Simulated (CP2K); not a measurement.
# UB3LYP/6-31G(d) (spherical functions) run of CH4FOSi (SMILES [CH2][SiH](O)F)

What is the energy change on altering one bond length of CH4FOSi at UB3LYP/6-31G* (spherical functions)? 

The calculation is run with CP2K 2026.2.

### 1 Starting point

CH4FOSi has 8 atoms, charge 0, and is taken as a doublet. As SMILES, `[CH2][SiH](O)F`. Geometry: relaxed at PBE0-D4/def2-TZVP. This is one conformer, not always the lowest.

Bond lengths: C1–Si2 1.832 Å, Si2–O3 1.633 Å, Si2–F4 1.599 Å, C1–H5 1.086 Å, C1–H6 1.086 Å, Si2–H7 1.476 Å, O3–H8 0.958 Å. Angles: C1–Si2–O3 112.6°, C1–Si2–F4 106.6°, O3–Si2–F4 110.7°, C1–Si2–H7 114.2°, O3–Si2–H7 105.1°, F4–Si2–H7 107.6°, Si2–C1–H5 122.7°, Si2–C1–H6 122.3°, Si2–O3–H8 118.2°, H5–C1–H6 114.9°.

### 2 A single-point energy at UB3LYP/6-31G(d) (spherical functions)

File molecule.xyz:

```xyz
8

C     -1.137900     0.500400     0.212700
Si     0.368300    -0.275300    -0.483200
O      1.355200    -0.875000     0.671700
F      1.114500     0.855100    -1.332300
H     -1.496300     1.474500    -0.105100
H     -1.767700    -0.003400     0.939800
H      0.102300    -1.410300    -1.389200
H      1.553900    -0.323300     1.429800
```

File job.inp:

```
&FORCE_EVAL
   METHOD QS
   &DFT
      BASIS_SET_FILE_NAME ./6_31gs.basis
      POTENTIAL_FILE_NAME POTENTIAL
      CHARGE 0
      MULTIPLICITY 2
      LSD T
      &QS
         METHOD GAPW
         EPS_DEFAULT 1.0E-10
      &END QS
      &MGRID
         CUTOFF 280
         REL_CUTOFF 50
         NGRIDS 4
      &END MGRID
      &POISSON
         PERIODIC NONE
         POISSON_SOLVER MULTIPOLE
      &END POISSON
      &SCF
         SCF_GUESS ATOMIC
         EPS_SCF 1.0E-07
         MAX_SCF 100
         ADDED_MOS 10
         &DIAGONALIZATION
            ALGORITHM STANDARD
         &END DIAGONALIZATION
         &MIXING
            METHOD DIRECT_P_MIXING
            ALPHA 0.4
         &END MIXING
      &END SCF
      &XC
         &XC_FUNCTIONAL
            &HYB_GGA_XC_B3LYP
            &END HYB_GGA_XC_B3LYP
         &END XC_FUNCTIONAL
         &HF
            FRACTION 0.2
            &SCREENING
               EPS_SCHWARZ 1.0E-10
               SCREEN_ON_INITIAL_P F
            &END SCREENING
            &INTERACTION_POTENTIAL
               POTENTIAL_TYPE COULOMB
            &END INTERACTION_POTENTIAL
            &MEMORY
               MAX_MEMORY 1050
            &END MEMORY
         &END HF
      &END XC
      &PRINT
         &MOMENTS
            PERIODIC F
            REFERENCE COM
            MAX_MOMENT 1
         &END MOMENTS
         &MO ON
            ENERGIES T
            OCCUPATION_NUMBERS T
            NDIGITS 6
            &EACH
               QS_SCF 0
            &END EACH
            ADD_LAST NUMERIC
         &END MO
         &LOWDIN ON
         &END LOWDIN
         &HIRSHFELD OFF
         &END HIRSHFELD
      &END PRINT
   &END DFT
   &SUBSYS
      &CELL
         ABC [angstrom] 10.3 9.9 9.8
         PERIODIC NONE
      &END CELL
      &TOPOLOGY
         COORD_FILE_NAME molecule.xyz
         COORD_FILE_FORMAT XYZ
         &CENTER_COORDINATES
         &END CENTER_COORDINATES
      &END TOPOLOGY
      &KIND C
         BASIS_SET 6-31Gs
         POTENTIAL ALL
         LEBEDEV_GRID 194
         RADIAL_GRID 100
      &END KIND
      &KIND Si
         BASIS_SET 6-31Gs
         POTENTIAL ALL
         LEBEDEV_GRID 194
         RADIAL_GRID 100
      &END KIND
      &KIND O
         BASIS_SET 6-31Gs
         POTENTIAL ALL
         LEBEDEV_GRID 194
         RADIAL_GRID 100
      &END KIND
      &KIND F
         BASIS_SET 6-31Gs
         POTENTIAL ALL
         LEBEDEV_GRID 194
         RADIAL_GRID 100
      &END KIND
      &KIND H
         BASIS_SET 6-31Gs
         POTENTIAL ALL
         LEBEDEV_GRID 194
         RADIAL_GRID 100
      &END KIND
   &END SUBSYS
&END FORCE_EVAL
&GLOBAL
   PROJECT_NAME job
   RUN_TYPE ENERGY
   PRINT_LEVEL MEDIUM
&END GLOBAL
```

Command:

```
$ OMP_NUM_THREADS=1 cp2k.psmp -i job.inp > job.out 2>&1
```

The program printed (excerpt; [...] marks lines left out):

```text
CP2K| version string:                                       CP2K version 2026.2
[...]
 GLOBAL| Method name                                                        CP2K
[...]
 GLOBAL| Run type                                                         ENERGY
[...]
 DFT| Spin unrestricted (spin-polarized) Kohn-Sham calculation               UKS
 DFT| Multiplicity                                                             2
[...]
 DFT| Charge                                                                   0
[...]
 FUNCTIONAL| HYB_GGA_XC_B3LYP:
[...]
 QS| Method:                                                                GAPW
[...]
 QS| Density cutoff [a.u.]:                                                140.0
[...]
 QS| Relative density cutoff [a.u.]:                                        25.0
[...]
                             - Atoms:                                          8
[...]
                             - Spherical basis functions:                     68
[...]
 Number of electrons:                                                         21
[...]
     1 P_Mix/Diag. 0.40E+00    5.1     0.26028937      -505.4860194327 -5.05E+02
[...]
    18 DIIS/Diag.  0.82E-07    1.9     0.00000002      -505.1109636592 -1.08E-12
  *** SCF run converged in    18 steps ***
[...]
  Overlap energy of the core charge distribution:               0.00000214213394
  Self energy of the core charge distribution:               -337.88855961192303
  Core Hamiltonian energy:                                   -177.94181651294787
  Hartree energy:                                              88.59606347370938
  Exchange-correlation energy:                                -13.23909082083831
  Hartree-Fock Exchange energy:                                -9.08175593030638
[...]
  Ideal and single determinant S**2 :                    0.750000       0.753109
[...]
                     Mulliken Population Analysis
 #  Atom  Element  Kind  Atomic population (alpha,beta) Net charge  Spin moment
       1     C        1         3.780650     2.736862    -0.517512     1.043787
       2     Si       2         6.543820     6.530365     0.925815     0.013456
       3     O        3         4.352534     4.340817    -0.693351     0.011717
       4     F        4         4.698056     4.695842    -0.393897     0.002214
       5     H        5         0.385429     0.432271     0.182300    -0.046842
       6     H        5         0.390238     0.436709     0.173053    -0.046471
       7     H        5         0.563218     0.541679    -0.104897     0.021539
       8     H        5         0.286056     0.285455     0.428489     0.000601
 # Total charge and spin       21.000000    20.000000    -0.000000     1.000000
[...]
  Dipole moment [Debye]
    X= -0.1273917E+01 Y=  0.7058607E+00 Z=  0.1807340E+01  Total=      2.3211164
 ENERGY| Total FORCE_EVAL ( QS ) energy [hartree]           -505.110963659182232
[...]
```

Run time: 38 s. Hardware: 1 thread of Arm Neoverse V2, shared host; peak memory 0.68 GiB.

### 3 The distorted shape, same level

File gas.inp:

```
&GLOBAL
   PROJECT gas
   RUN_TYPE ENERGY
   PRINT_LEVEL MEDIUM
&END GLOBAL

&FORCE_EVAL
   METHOD QS
   &DFT
      BASIS_SET_FILE_NAME ./6_31gs.basis
      POTENTIAL_FILE_NAME POTENTIAL
      MULTIPLICITY 2
      UKS T
      # Quickstep
      &QS
         METHOD GAPW
         EPS_DEFAULT 1.0E-10
      &END QS
      &MGRID
         CUTOFF 280
         REL_CUTOFF 50
         NGRIDS 4
      &END MGRID
      &POISSON
         PERIODIC NONE
         POISSON_SOLVER MULTIPOLE
      &END POISSON
      &SCF
         SCF_GUESS ATOMIC
         EPS_SCF 1.0E-06
         MAX_SCF 40
         &OT
            MINIMIZER DIIS
            PRECONDITIONER FULL_ALL
         &END OT
         &OUTER_SCF
            EPS_SCF 1.0E-06
            MAX_SCF 5
         &END OUTER_SCF
      &END SCF
      &XC
         &XC_FUNCTIONAL
            &HYB_GGA_XC_B3LYP
            &END HYB_GGA_XC_B3LYP
         &END XC_FUNCTIONAL
         &HF
            FRACTION 0.2
            &SCREENING
               EPS_SCHWARZ 1.0E-10
            &END SCREENING
            &MEMORY
               MAX_MEMORY 1050
            &END MEMORY
         &END HF
      &END XC
      &PRINT
         &MOMENTS
            PERIODIC F
            REFERENCE COM
            MAX_MOMENT 1
         &END MOMENTS
         &MO_CUBES
            NLUMO 3
            NHOMO -1
            WRITE_CUBE F
         &END MO_CUBES
         &LOWDIN ON
         &END LOWDIN
         &HIRSHFELD OFF
         &END HIRSHFELD
      &END PRINT
   &END DFT
   # structure
   &SUBSYS
      # box in angstrom
      &CELL
         ABC 10.5 10 9.8
         PERIODIC NONE
      &END CELL
      &COORD
         C     -1.363831     0.616756     0.317086
         Si     0.368300    -0.275300    -0.483200
         O      1.355200    -0.875000     0.671700
         F      1.114500     0.855100    -1.332300
         H     -1.722231     1.590856    -0.000714
         H     -1.993631     0.112956     1.044186
         H      0.102300    -1.410300    -1.389200
         H      1.553900    -0.323300     1.429800
      &END COORD
      &TOPOLOGY
         &CENTER_COORDINATES
         &END CENTER_COORDINATES
      &END TOPOLOGY
      &KIND C
         BASIS_SET 6-31Gs
         POTENTIAL ALL
         LEBEDEV_GRID 194
         RADIAL_GRID 100
      &END KIND
      &KIND Si
         BASIS_SET 6-31Gs
         POTENTIAL ALL
         LEBEDEV_GRID 194
         RADIAL_GRID 100
      &END KIND
      &KIND O
         BASIS_SET 6-31Gs
         POTENTIAL ALL
         LEBEDEV_GRID 194
         RADIAL_GRID 100
      &END KIND
      &KIND F
         BASIS_SET 6-31Gs
         POTENTIAL ALL
         LEBEDEV_GRID 194
         RADIAL_GRID 100
      &END KIND
      &KIND H
         BASIS_SET 6-31Gs
         POTENTIAL ALL
         LEBEDEV_GRID 194
         RADIAL_GRID 100
      &END KIND
   &END SUBSYS
&END FORCE_EVAL
```

Command:

```
$ OMP_NUM_THREADS=1 cp2k.psmp gas.inp > gas.out
```

The program printed (excerpt; [...] marks lines left out):

```text
CP2K| version string:                                       CP2K version 2026.2
[...]
 GLOBAL| Method name                                                        CP2K
[...]
 GLOBAL| Run type                                                         ENERGY
[...]
 DFT| Spin unrestricted (spin-polarized) Kohn-Sham calculation               UKS
 DFT| Multiplicity                                                             2
[...]
 DFT| Charge                                                                   0
[...]
 FUNCTIONAL| HYB_GGA_XC_B3LYP:
[...]
 QS| Method:                                                                GAPW
[...]
 QS| Density cutoff [a.u.]:                                                140.0
[...]
 QS| Relative density cutoff [a.u.]:                                        25.0
[...]
                             - Atoms:                                          8
[...]
                             - Spherical basis functions:                     68
[...]
 Number of electrons:                                                         21
[...]
     1 OT DIIS     0.15E+00    5.2     0.18166431      -485.7592386380 -4.86E+02
[...]
    18 OT DIIS     0.15E+00    2.0     0.00000069      -505.0930166271 -1.11E-09
  *** SCF run converged in    18 steps ***
[...]
  Overlap energy of the core charge distribution:               0.00000212496094
  Self energy of the core charge distribution:               -337.88855961192303
  Core Hamiltonian energy:                                   -178.13720840322515
  Hartree energy:                                              88.80055386988347
  Exchange-correlation energy:                                -13.18793173404276
  Hartree-Fock Exchange energy:                                -9.06589482270348
[...]
  Dipole moment [Debye]
    X= -0.7661394E+00 Y=  0.4330662E+00 Z=  0.1593402E+01  Total=      1.8202877
[...]
 HOMO - LUMO gap [eV] :    6.191479
 ENERGY| Total FORCE_EVAL ( QS ) energy [hartree]           -505.093016627146369
[...]
```

It took 2 min on 1 thread of Arm Neoverse V2, shared host; peak memory 0.72 GiB.

### 4 Results

Level: UB3LYP/6-31G* (spherical functions).

```
                                                          quantity          value
                                         first shape: total energy  -505.11096 Eh
                                        first shape: dipole moment         2.32 D
                   first shape: HOMO energy (highest over α and β)       -6.87 eV
                    first shape: LUMO energy (lowest over α and β)       -2.72 eV
                                                 first shape: ⟨S²⟩          0.753
                                     distorted shape: total energy  -505.09302 Eh
                                    distorted shape: dipole moment         1.82 D
               distorted shape: HOMO energy (highest over α and β)       -6.41 eV
                distorted shape: LUMO energy (lowest over α and β)       -2.12 eV
                                             distorted shape: ⟨S²⟩          0.754
energy change with the C1–Si2 bond stretched from 1.832 to 2.106 Å       0.488 eV
```

In words: With the C1–Si2 bond stretched from 1.832 to 2.106 Å the energy rises by 0.49 eV (47.1 kJ/mol). The first shape isn't relaxed at this level, so the change isn't measured from a minimum.
